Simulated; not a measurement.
# Ti3Al2: one candidate of a structure search, part 3 of 4

Where does this trial cell of Ti3Al2 go when cell and atoms are let free?

DFT PBE, scalar-relativistic, plane waves, PAW. Earlier steps stand in the parts before.

## 4. Coarse relaxation, continued

The end of the coarse run is made exact in the group found at a tolerance of 0.06 Å and reduced to its primitive cell.

input.yaml

```yaml
crystal:
  lattice:
    - [4.2373254556, 0.0, 0.0]
    - [-2.1186627278, 3.6696314887, 0.0]
    - [0.0, 0.0, 7.3925643986]
  atoms:
    - { symbol: Ti, position: [0.0, 0.0, 0.1847125295] }
    - { symbol: Ti, position: [0.0, 0.0, 0.8152874705] }
    - { symbol: Ti, position: [0.0, 0.0, 0.5] }
    - { symbol: Al, position: [0.3333333333, 0.6666666667, 0.0] }
    - { symbol: Al, position: [0.6666666667, 0.3333333333, 0.0] }
basis:
  ecutwfc: 420
kpoints:
  mp_grid: { grid: [6, 6, 4] }
hamiltonian:
  xc: pbe
scf:
  occupations: { method: gaussian, width: 0.1 }
  lower_state_search: "off"
output:
  forces: true
  stress: true
  eigenvalues: true
relax:
  adjacent_minimum: "off"
  f_tol: 0.04
  max_steps: 70
  cell: { stress_tol: 0.4 }
```

Started as:

```console
$ dft run input.yaml --threads 1 --pin off --max-ram 2560MiB --backend cpu --events-out ev --progress --plain --runs-dir out
```

What it wrote:

```text
Warning: RAYON_NUM_THREADS=1 ignored (pool sized by the plan → 1); use --threads N
Engine: dft, x86_64-unknown-linux-gnu
Pseudopotentials: kind: paw
Pseudopotential: Ti, paw, valence charge 12, recommended cutoff 420 eV (normal), Ti.paw
Pseudopotential: Al, paw, valence charge 3, recommended cutoff 420 eV (normal), Al.paw
Functional definition: PBE
  parameter kappa = 0.804
  parameter beta = 0.06672455060314922
  exchange = pbe_x(kappa = kappa, mu = beta*pi^2/3)
  correlation = pbe_c(beta = beta)
Crystal: 5 atoms, lattice volume = 114.950 Å³
Basis set: ecut = 420 eV, 2251 PW (Γ), exchange–correlation on 60×60×100 points (8 copies of the dense FFT grid, shifted against one another)
Bands: 26, of which v1, the nominal top of the filled ones, is band 21 counted from 1 (20 counted from 0)
Symmetry: 24 space group operations
Space group: P6/mmm (ITA 191), of the structure as read, at distance tolerance 4.9e-5 Å
k-points: 21 of 144
Non-local potential: Ti, projectors of the file, l = 0: 3, l = 1: 2, l = 2: 3, l = 3: 1
Non-local potential: Al, projectors of the file, l = 0: 2, l = 1: 2, l = 2: 1
PAW form: soft (Blöchl's): semilocal exchange-correlation on the pseudo side does not see the compensation charge
PAW one-centre angular grid: Ti, 590 points (default); XC on 64 Gauss nodes
PAW one-centre angular grid: Al, 110 points (default); XC on 64 Gauss nodes
Initial density: superposition of atomic densities (neutral atoms: chi_scale 0, normalization atom), corrected by the library's trained network
Initial wavefunctions: pseudopotential atomic-orbital guess
Functional: x = pbe(κ = 0.804, μ = 0.2195149727645171), c = pbe(β = 0.06672455060314922)
SCF iter   1: F=—  HF=-8569.800260 eV  |F-HF|=—  |Δ(HF+E_count)|=         —  Δρ=1.71e-2  dr2=8.40e-1  ethr=1.77e-3  ⟨swp⟩=5.7  Hψ=2379  notcnv=0
preconditioner: auto → Kerker (q_TF=auto, 2.307 Å⁻¹)  [metal: Δε(μ)=0.017 eV  Ē_g=3.142 eV  σ=0.100 eV  W_gap=0.10  n_scr=22 (ndim 8)  ℏωp=14.7 eV  f_vac=0.000  D(μ)=6.45/eV (n_scr^D=66)]
SCF iter   2: F=—  HF=-8569.754509 eV  |F-HF|=—  |Δ(HF+E_count)|=   4.58e-2  Δρ=6.08e-3  dr2=1.06e-1  ethr=1.77e-3  ⟨swp⟩=2.0  Hψ=781  notcnv=0  defer=2
SCF iter   3: F=—  HF=-8569.746251 eV  |F-HF|=—  |Δ(HF+E_count)|=   8.26e-3  Δρ=1.52e-3  dr2=4.43e-3  ethr=2.52e-4  ⟨swp⟩=1.8  Hψ=588  notcnv=0  defer=2
SCF iter   4: F=—  HF=-8569.745993 eV  |F-HF|=—  |Δ(HF+E_count)|=   2.58e-4  Δρ=4.73e-4  dr2=6.15e-4  ethr=1.05e-5  ⟨swp⟩=2.5  Hψ=834  notcnv=0  defer=2
SCF iter   5: F=—  HF=-8569.746012 eV  |F-HF|=—  |Δ(HF+E_count)|=   1.97e-5  Δρ=1.95e-4  dr2=7.27e-5  ethr=1.46e-6  ⟨swp⟩=2.2  Hψ=719  notcnv=0  defer=2
SCF iter   6: F=—  HF=-8569.746006 eV  |F-HF|=—  |Δ(HF+E_count)|=   5.91e-6  Δρ=1.19e-4  dr2=2.07e-5  ethr=1.73e-7  ⟨swp⟩=2.7  Hψ=950  notcnv=0  defer=2
SCF iter   7: F=—  HF=-8569.746005 eV  |F-HF|=—  |Δ(HF+E_count)|=   1.91e-6  Δρ=2.13e-5  dr2=8.94e-7  ethr=4.94e-8  ⟨swp⟩=2.0  Hψ=699  notcnv=0  defer=2
SCF iter   8: F=-8569.746005 eV  HF=-8569.746005 eV  |F-HF|=6.30e-8  |Δ(HF+E_count)|=   8.92e-8  Δρ=5.35e-6  dr2=9.83e-8  ethr=2.38e-10  ⟨swp⟩=7.1  Hψ=2262  notcnv=0
SCF 1 converged in 8 iterations: F = -8569.746005 eV  dr2 = 9.83e-8
relax step   1: F+E_penalty+E_count = -8569.74600454 eV  Δ(F+E_penalty+E_count) = +0.000e0 eV  max|allowed force component| = 1.196e-1 eV/Å  Δτ_max = 0.0000 Å  P = +0.141 GPa  Ω = 114.950 Å³  (8 SCF iters, dr2 threshold 1.00e-7 eV, accepted)
Crystal: 5 atoms, lattice volume = 115.144 Å³
Basis set: ecut = 420 eV, 2275 PW (Γ), exchange–correlation on 60×60×100 points (8 copies of the dense FFT grid, shifted against one another)
Initial density: handed on by an earlier stage of this run
Initial wavefunctions: those handed on with the density
iter 1 solved again at ethr=3.77e-4 eV; its pass at ethr=3.10e-3 eV (dr2=1.58e-1 eV) is discarded
SCF iter   1: F=—  HF=-8569.763366 eV  |F-HF|=—  |Δ(HF+E_count)|=         —  Δρ=6.47e-3  dr2=1.61e-1  ethr=3.77e-4  ⟨swp⟩=1.0  Hψ=2902  notcnv=0
preconditioner: auto → Kerker (q_TF=auto, 2.306 Å⁻¹)  [metal: Δε(μ)=0.063 eV  Ē_g=3.039 eV  σ=0.100 eV  W_gap=0.33  n_scr=22 (ndim 8)  ℏωp=14.7 eV  f_vac=0.000  D(μ)=5.22/eV (n_scr^D=36)]
SCF iter   2: F=—  HF=-8569.756465 eV  |F-HF|=—  |Δ(HF+E_count)|=   6.90e-3  Δρ=1.72e-3  dr2=1.47e-2  ethr=3.77e-4  ⟨swp⟩=1.1  Hψ=556  notcnv=0
SCF iter   3: F=—  HF=-8569.755450 eV  |F-HF|=—  |Δ(HF+E_count)|=   1.01e-3  Δρ=4.21e-4  dr2=7.28e-4  ethr=3.51e-5  ⟨swp⟩=1.3  Hψ=554  notcnv=0
SCF iter   4: F=—  HF=-8569.755364 eV  |F-HF|=—  |Δ(HF+E_count)|=   8.68e-5  Δρ=1.62e-4  dr2=4.22e-5  ethr=1.73e-6  ⟨swp⟩=2.0  Hψ=636  notcnv=0
SCF iter   5: F=—  HF=-8569.755317 eV  |F-HF|=—  |Δ(HF+E_count)|=   4.68e-5  Δρ=4.03e-5  dr2=3.70e-6  ethr=1.00e-7  ⟨swp⟩=2.0  Hψ=724  notcnv=0
SCF iter   6: F=—  HF=-8569.755316 eV  |F-HF|=—  |Δ(HF+E_count)|=   6.08e-7  Δρ=1.57e-5  dr2=6.58e-7  ethr=1.19e-9  ⟨swp⟩=7.6  Hψ=2438  notcnv=0
SCF iter   7: F=-8569.755316 eV  HF=-8569.755316 eV  |F-HF|=7.87e-8  |Δ(HF+E_count)|=   6.93e-9  Δρ=6.45e-6  dr2=1.00e-7  ethr=1.19e-9  ⟨swp⟩=4.8  Hψ=1959  notcnv=0
SCF 2 converged in 7 iterations: F = -8569.755316 eV  dr2 = 1.00e-7
relax step   2: F+E_penalty+E_count = -8569.75531602 eV  Δ(F+E_penalty+E_count) = -9.311e-3 eV  max|allowed force component| = 6.795e-2 eV/Å  Δτ_max = 0.0167 Å  P = -0.199 GPa  Ω = 115.144 Å³  energy of the carried Pulay correction = -3.307e-5 eV  (7 SCF iters, dr2 threshold 5.00e-7 eV, accepted)
Crystal: 5 atoms, lattice volume = 112.993 Å³
Basis set: ecut = 420 eV, 2179 PW (Γ), exchange–correlation on 60×60×100 points (8 copies of the dense FFT grid, shifted against one another)
iter 1 solved again at ethr=2.04e-3 eV; its pass at ethr=3.10e-3 eV (dr2=8.58e-1 eV) is discarded
SCF iter   1: F=—  HF=-8569.801650 eV  |F-HF|=—  |Δ(HF+E_count)|=         —  Δρ=1.57e-2  dr2=8.56e-1  ethr=2.04e-3  ⟨swp⟩=1.0  Hψ=3129  notcnv=0
preconditioner: auto → Kerker (q_TF=auto, 2.313 Å⁻¹)  [metal: Δε(μ)=0.019 eV  Ē_g=3.070 eV  σ=0.100 eV  W_gap=0.11  n_scr=22 (ndim 8)  ℏωp=14.8 eV  f_vac=0.000  D(μ)=4.96/eV (n_scr^D=36)]
SCF iter   2: F=—  HF=-8569.765976 eV  |F-HF|=—  |Δ(HF+E_count)|=   3.57e-2  Δρ=4.31e-3  dr2=7.49e-2  ethr=2.04e-3  ⟨swp⟩=1.9  Hψ=590  notcnv=0
SCF iter   3: F=—  HF=-8569.762308 eV  |F-HF|=—  |Δ(HF+E_count)|=   3.67e-3  Δρ=1.00e-3  dr2=2.30e-3  ethr=1.78e-4  ⟨swp⟩=1.5  Hψ=572  notcnv=0
SCF iter   4: F=—  HF=-8569.762153 eV  |F-HF|=—  |Δ(HF+E_count)|=   1.55e-4  Δρ=1.91e-4  dr2=3.99e-5  ethr=5.47e-6  ⟨swp⟩=2.2  Hψ=694  notcnv=0
SCF iter   5: F=—  HF=-8569.762101 eV  |F-HF|=—  |Δ(HF+E_count)|=   5.20e-5  Δρ=6.32e-5  dr2=5.53e-6  ethr=9.49e-8  ⟨swp⟩=2.2  Hψ=838  notcnv=0
SCF iter   6: F=—  HF=-8569.762101 eV  |F-HF|=—  |Δ(HF+E_count)|=   1.68e-7  Δρ=2.08e-5  dr2=6.01e-7  ethr=1.32e-8  ⟨swp⟩=2.2  Hψ=769  notcnv=0
SCF iter   7: F=-8569.762101 eV  HF=-8569.762101 eV  |F-HF|=9.78e-9  |Δ(HF+E_count)|=   1.69e-8  Δρ=5.37e-6  dr2=5.47e-8  ethr=1.19e-9  ⟨swp⟩=6.2  Hψ=2302  notcnv=0
SCF 3 converged in 7 iterations: F = -8569.762101 eV  dr2 = 5.47e-8
relax step   3: F+E_penalty+E_count = -8569.76210120 eV  Δ(F+E_penalty+E_count) = -6.785e-3 eV  max|allowed force component| = 3.081e-2 eV/Å  Δτ_max = 0.0500 Å  P = +0.396 GPa  Ω = 112.993 Å³  energy of the carried Pulay correction = +3.372e-4 eV  (7 SCF iters, dr2 threshold 5.00e-7 eV, accepted)
Crystal: 5 atoms, lattice volume = 113.915 Å³
Basis set: ecut = 420 eV, 2215 PW (Γ), exchange–correlation on 60×60×100 points (8 copies of the dense FFT grid, shifted against one another)
iter 1 solved again at ethr=6.12e-5 eV; its pass at ethr=3.10e-3 eV (dr2=2.57e-2 eV) is discarded
SCF iter   1: F=—  HF=-8569.765009 eV  |F-HF|=—  |Δ(HF+E_count)|=         —  Δρ=2.87e-3  dr2=2.62e-2  ethr=6.12e-5  ⟨swp⟩=1.0  Hψ=2571  notcnv=0
preconditioner: auto → Kerker (q_TF=auto, 2.310 Å⁻¹)  [metal: Δε(μ)=0.067 eV  Ē_g=3.080 eV  σ=0.100 eV  W_gap=0.36  n_scr=22 (ndim 8)  ℏωp=14.8 eV  f_vac=0.000  D(μ)=5.23/eV (n_scr^D=36)]
SCF iter   2: F=—  HF=-8569.763834 eV  |F-HF|=—  |Δ(HF+E_count)|=   1.17e-3  Δρ=7.67e-4  dr2=1.89e-3  ethr=6.12e-5  ⟨swp⟩=1.2  Hψ=559  notcnv=0
SCF iter   3: F=—  HF=-8569.763741 eV  |F-HF|=—  |Δ(HF+E_count)|=   9.31e-5  Δρ=2.07e-4  dr2=4.61e-5  ethr=4.49e-6  ⟨swp⟩=1.5  Hψ=573  notcnv=0
SCF iter   4: F=—  HF=-8569.763662 eV  |F-HF|=—  |Δ(HF+E_count)|=   7.89e-5  Δρ=3.94e-5  dr2=2.69e-6  ethr=1.10e-7  ⟨swp⟩=2.2  Hψ=776  notcnv=0
iter 5 did not close the SCF: its close was put off for the readings that it lacked (scf_convergence_deferred on its scf_iter line)
SCF iter   5: F=-8569.763662 eV  HF=-8569.763662 eV  |F-HF|=2.27e-7  |Δ(HF+E_count)|=  1.82e-12  Δρ=1.34e-5  dr2=3.97e-7  ethr=6.39e-9  ⟨swp⟩=2.2  Hψ=686  notcnv=0
SCF iter   6: F=-8569.763662 eV  HF=-8569.763662 eV  |F-HF|=8.51e-8  |Δ(HF+E_count)|=   2.20e-8  Δρ=7.42e-6  dr2=1.05e-7  ethr=9.45e-10  ⟨swp⟩=3.4  Hψ=2136  notcnv=0
SCF 4 converged in 6 iterations: F = -8569.763662 eV  dr2 = 1.05e-7
relax step   4: F+E_penalty+E_count = -8569.76366223 eV  Δ(F+E_penalty+E_count) = -1.561e-3 eV  max|allowed force component| = 2.278e-2 eV/Å  Δτ_max = 0.0108 Å  P = -0.007 GPa  Ω = 113.915 Å³  energy of the carried Pulay correction = +1.777e-4 eV  (6 SCF iters, dr2 threshold 4.29e-7 eV, accepted)
Basis set: ecut = 420 eV, 2215 PW (Γ), exchange–correlation on 60×60×108 points (8 copies of the dense FFT grid, shifted against one another)
Initial wavefunctions: pseudopotential atomic-orbital guess (no wavefunctions were taken with the density)
iter 1 solved again at ethr=4.96e-6 eV; its pass at ethr=3.10e-3 eV (dr2=2.08e-3 eV) is discarded
SCF iter   1: F=—  HF=-8569.763560 eV  |F-HF|=—  |Δ(HF+E_count)|=         —  Δρ=1.06e-4  dr2=5.08e-7  ethr=4.96e-6  ⟨swp⟩=2.9  Hψ=3362  notcnv=0
eigensolver tolerance schedule: the retry pair's looser diagonalisation over-reported the residual by 4102.13 of it (diagonalisation noise at an unbounded share of the residual, at the tolerance the schedule requests for it); recorded, not acted on — ethr = c·dr2/N_el stays at c = 1.0e-1
preconditioner: auto → Kerker (q_TF=auto, 2.310 Å⁻¹)  [metal: Δε(μ)=0.070 eV  Ē_g=3.075 eV  σ=0.100 eV  W_gap=0.38  n_scr=22 (ndim 8)  ℏωp=14.8 eV  f_vac=0.000  D(μ)=5.13/eV (n_scr^D=36)]
SCF iter   2: F=—  HF=-8569.763640 eV  |F-HF|=—  |Δ(HF+E_count)|=   7.97e-5  Δρ=5.40e-5  dr2=1.70e-7  ethr=1.21e-9  ⟨swp⟩=3.1  Hψ=1148  notcnv=0
SCF iter   3: F=—  HF=-8569.763660 eV  |F-HF|=—  |Δ(HF+E_count)|=   2.03e-5  Δρ=1.10e-5  dr2=1.89e-8  ethr=4.04e-10  ⟨swp⟩=2.3  Hψ=683  notcnv=0
SCF iter   4: F=—  HF=-8569.763661 eV  |F-HF|=—  |Δ(HF+E_count)|=   8.30e-7  Δρ=9.53e-7  dr2=4.52e-9  ethr=4.51e-11  ⟨swp⟩=2.1  Hψ=680  notcnv=0
iter 5 did not close the SCF: its close was put off for the readings that it lacked (scf_convergence_deferred on its scf_iter line)
SCF iter   5: F=-8569.763661 eV  HF=-8569.763661 eV  |F-HF|=8.77e-10  |Δ(HF+E_count)|=  3.82e-10  Δρ=5.54e-7  dr2=1.03e-9  ethr=1.08e-11  ⟨swp⟩=2.0  Hψ=681  notcnv=0
SCF iter   6: F=-8569.763661 eV  HF=-8569.763661 eV  |F-HF|=1.46e-11  |Δ(HF+E_count)|=  8.00e-11  Δρ=1.56e-7  dr2=3.47e-11  ethr=2.45e-12  ⟨swp⟩=2.2  Hψ=1721  notcnv=0
SCF 5 converged in 6 iterations: F = -8569.763661 eV  dr2 = 3.47e-11
relax step   5: F+E_penalty+E_count = -8569.76366103 eV  Δ(F+E_penalty+E_count) = +1.199e-6 eV  max|allowed force component| = 2.278e-2 eV/Å  Δτ_max = 0.0000 Å  P = -0.003 GPa  Ω = 113.915 Å³  stress off target by 4.57e-3 GPa  SCF on the basis re-selected at this cell (its energy is not comparable with the rows above)  (6 SCF iters)
basis re-selected at this cell: Δ(F+E_penalty+E_count) = +1.199e-6 eV, ΔP = +0.004 GPa vs the last step (what re-selecting the basis moved, of the pressure what is left beyond the Pulay correction that the steps carried, after the strain that the cell walked since its last selection, with what the two solves' SCF thresholds leave and, on support functions, any second-order correction that the steps lacked; it is no measure of the basis error at this ecutwfc). The dense FFT grid was sized anew with the basis: this SCF ran on 30×30×54 points, the steps before it on 30×30×50, so part of this shift can come from that change (see relax.cell in the input reference). This SCF's stress stands 4.57e-3 GPa from its target on what of the cell is left free (relax.cell.stress_tol is 4.00e-1 GPa) and its largest allowed force component is 2.28e-2 eV/Å (relax.f_tol is 4.00e-2 eV/Å): within both
SCF converged after 6 iterations
Free energy (F): -8569.763661 eV
Harris-Foulkes:  -8569.763661 eV  (|F-HF|=1.46e-11)
Internal energy: -8569.738027 eV  (E = F + TS)
E sigma→0 (E₀):  -8569.750844 eV
Entropy (-TS):   -0.025634 eV (-5.127 meV/atom)
Fermi energy:    7.267131 eV
--- Per-component energies (eV) ---
  E_band       = -668.943680
  E_kinetic    = 864.022683
  E_local      = -3853.254952  (includes V_loc(G=0)·N_el)
  E_nonlocal   = 55.107954
  E_hartree    = 1605.551030
  E_xc         = -368.108386
  E_vxc        = -418.541510  (∫ρ·V_xc dr)
  E_paw        = -4082.750218  (= ΣΔE_a)
  E_vpaw       = -527.380092  (= ΣTr[D̂ρ^β])
  E_aug_tail   = 0.000364  (compensation charges beyond the density's cutoff)
  E_ewald      = -2790.306501
  E_smearing   = -0.025634  (= −TS)
  E_closure    = -0.000000  (closes the sum)
  Σ components = -8569.763661   (vs F -8569.763661, Δ=0.00e0)
--- Forces (eV/Å), atoms counted from 1 ---
  atom   1  Ti     0.00000000    -0.00000000    -0.02278440
  atom   2  Ti     0.00000000     0.00000000     0.02278440
  atom   3  Ti     0.00000000     0.00000000     0.00000000
  atom   4  Al     0.00000000     0.00000000    -0.00000000
  atom   5  Al    -0.00000000    -0.00000000     0.00000000
  max |Σ_I F_I| component: 2.31e-18 eV/Å
--- Stress (GPa, compression-positive) ---
       -0.004574       0.000000      -0.000000
        0.000000      -0.004574      -0.000000
       -0.000000      -0.000000      -0.000248
  P = ⅓ Tr σ = -0.0031 GPa (-0.031 kbar)
--- Band table (eV; the first three rows and the last of 21) ---
  k-point 0: bands = ["-49.6225", "-49.3495", "-49.2852", "-26.2489", "-26.0431", "-26.0431", "-25.7050", "-25.7050", "-25.6944", "-25.6944", "-25.6487", "-24.7326", "-1.3856", "3.7259", "4.8552", "5.8777", "5.8777", "6.0649", "6.6335", "6.6335", "7.1889", "7.1889", "7.8449", "7.8449", "8.1666", "8.1666"]
  k-point 1: bands = ["-49.6203", "-49.3602", "-49.2766", "-26.2946", "-26.0423", "-26.0423", "-25.7187", "-25.7187", "-25.6815", "-25.6815", "-25.5590", "-24.7774", "-1.3703", "3.3884", "5.4867", "5.8978", "5.8978", "6.2850", "6.3833", "6.3833", "7.6249", "7.6249", "7.7033", "7.7033", "8.1195", "8.3992"]
  k-point 2: bands = ["-49.6181", "-49.3693", "-49.2698", "-26.3328", "-26.0414", "-26.0414", "-25.7263", "-25.7263", "-25.6747", "-25.6747", "-25.4682", "-24.8308", "-1.3548", "3.1714", "5.9190", "5.9190", "6.1294", "6.2439", "6.2439", "6.8733", "7.1423", "7.4899", "7.4899", "8.4167", "8.4700", "8.4700"]
  k-point 20: bands = ["-49.6175", "-49.3686", "-49.2692", "-26.3304", "-26.0483", "-26.0483", "-25.7354", "-25.7354", "-25.6819", "-25.6819", "-25.4671", "-24.8294", "1.5182", "1.5182", "3.3846", "6.1387", "6.1387", "6.2934", "6.2934", "6.6836", "7.7960", "7.7960", "7.9884", "8.1761", "8.3088", "8.3088"]
--- Relaxed structure (4 steps of the walk, 4 accepted, 1 SCFs on fresh bases) ---
  F+E_penalty+E_count = -8569.76366103 eV   max|allowed force component| = 2.278e-2 eV/Å   (the final SCF, on the basis selected at the relaxed cell)
  cell:  # Å, volume = 113.9147 Å³
    - [4.166563375787716, 0.0, 0.0]
    - [-2.083281687893858, 3.6083497299100102, 0.0]
    - [0.0, 0.0, 7.576929767081622]
  atoms:
    - { symbol: Ti, position: [5.613575657302839e-35, -8.364466182337517e-36, 0.19225726927915548] }
    - { symbol: Ti, position: [5.014171362011781e-35, -1.656492322384489e-35, 0.8077427307208448] }
    - { symbol: Ti, position: [5.666738228831345e-35, -2.339863742510103e-35, 0.5000000000000001] }
    - { symbol: Al, position: [0.3333333333333334, 0.666666666666667, 9.38631512661738e-20] }
    - { symbol: Al, position: [0.6666666666666669, 0.3333333333333334, 9.38631512661738e-20] }
```

Wall time 15 s (1 thread of Intel Xeon at 2.60GHz (Ice Lake), shared host); peak memory 0.46 GiB.

The steps of the relaxation:

```
step  E - E(step 1) (eV/cell)  largest force component (eV/Å)  pressure (GPa)  volume (Å³)
   1                   0.0000                          0.1196            0.14       114.95
   2                  -0.0093                          0.0679           -0.20       115.14
   3                  -0.0161                          0.0308            0.40       112.99
   4                  -0.0177                          0.0228           -0.01       113.91
   5                  -0.0177                          0.0228            0.00       113.91
```

Step 1 is the start. Step 5 repeats the geometry before it on a plane-wave basis chosen anew for that cell, so its energy need not be comparable with the rows above.

|  | before | after | change |
| --- | --- | --- | --- |
| a (Å) | 4.237 | 4.167 | -1.7 % |
| b (Å) | 4.237 | 4.167 | -1.7 % |
| c (Å) | 7.393 | 7.577 | +2.5 % |
| volume (Å³/atom) | 22.99 | 22.78 | -0.9 % |
| shortest distance (Å) | 2.331 | 2.332 | 0.0 % |
| space group (0.01 Å) | P6/mmm | P6/mmm | same |

The run keeps the 24 symmetry operations of the start, so it could not have lowered the symmetry.

## 5. Spin check on a coarse mesh

input.yaml

```yaml
crystal:
  lattice:
    - [4.1665633758, 0.0, 0.0]
    - [-2.0832816879, 3.6083497299, 0.0]
    - [0.0, 0.0, 7.5769297671]
  atoms:
    - { symbol: Ti, position: [0.0, 0.0, 0.1922572693], spin: 1.0 }
    - { symbol: Ti, position: [0.0, 0.0, 0.8077427307], spin: 1.0 }
    - { symbol: Ti, position: [0.0, 0.0, 0.5], spin: 1.0 }
    - { symbol: Al, position: [0.3333333333, 0.6666666667, 0.0] }
    - { symbol: Al, position: [0.6666666667, 0.3333333333, 0.0] }
basis:
  ecutwfc: 420
kpoints:
  mp_grid: { grid: [6, 6, 2] }
hamiltonian:
  xc: pbe
scf:
  occupations: { method: gaussian, width: 0.1 }
  lower_state_search: "off"
output:
  forces: true
  stress: true
  eigenvalues: true
  populations: true
magnetization:
  spin_polarized: true
```

Started as:

```console
$ dft run input.yaml --threads 1 --pin off --max-ram 2560MiB --backend cpu --events-out ev --progress --plain --runs-dir out
```

What it wrote, cut to the lines that bear on the results:

```text
[...]
SCF converged after 22 iterations
Magnetization: 0.5053 μB (21.2526 up, 20.7474 down)
Absolute magnetization: 0.5758 μB (∫|ρ↑−ρ↓|, with the PAW one-centre terms)
Spin contamination: 0.0421 ħ² per cell (⟨S²⟩ above its minimum at these occupations)
[...]
       -0.000000      -0.066158       0.000000
        0.000000       0.000000       0.846289
  P = ⅓ Tr σ = 0.2380 GPa (2.380 kbar)
--- Band table (eV; the first three rows and the last of 28) ---
[... band rows left out ...]
[...]
--- Löwdin populations: 5 sites ---
  site symbol       q [e]    m [muB]
     0     Ti     11.4607     0.0245
     1     Ti     11.4607     0.0245
     2     Ti     11.7478     0.4581
     3     Al      3.4809    -0.0007
     4     Al      3.4809    -0.0007
  spilling = 0.008786 (of n_electrons = 42.000000)
```

Wall time 9.4 s (1 thread of Intel Xeon at 2.60GHz (Ice Lake), shared host); peak memory 0.47 GiB.

By site:

```tsv
atom	moment in the atom's sphere (μB)	Löwdin electrons
Ti1	0.02	11.46
Ti2	0.02	11.46
Ti3	0.30	11.75
Al4	0.00	3.48
Al5	0.00	3.48
```

The Löwdin counts miss 0.37 of the 42 electrons, which the atomic orbitals do not span, so they are no charges.

The same cell is solved with trial moments on Ti. The largest site moment that stays is 0.30 μB and the cell's total 0.51 μB. The workflow keeps spin only above 0.25 μB on a site, so spin is kept from here on.

(Part 3 of 4 ends here.)
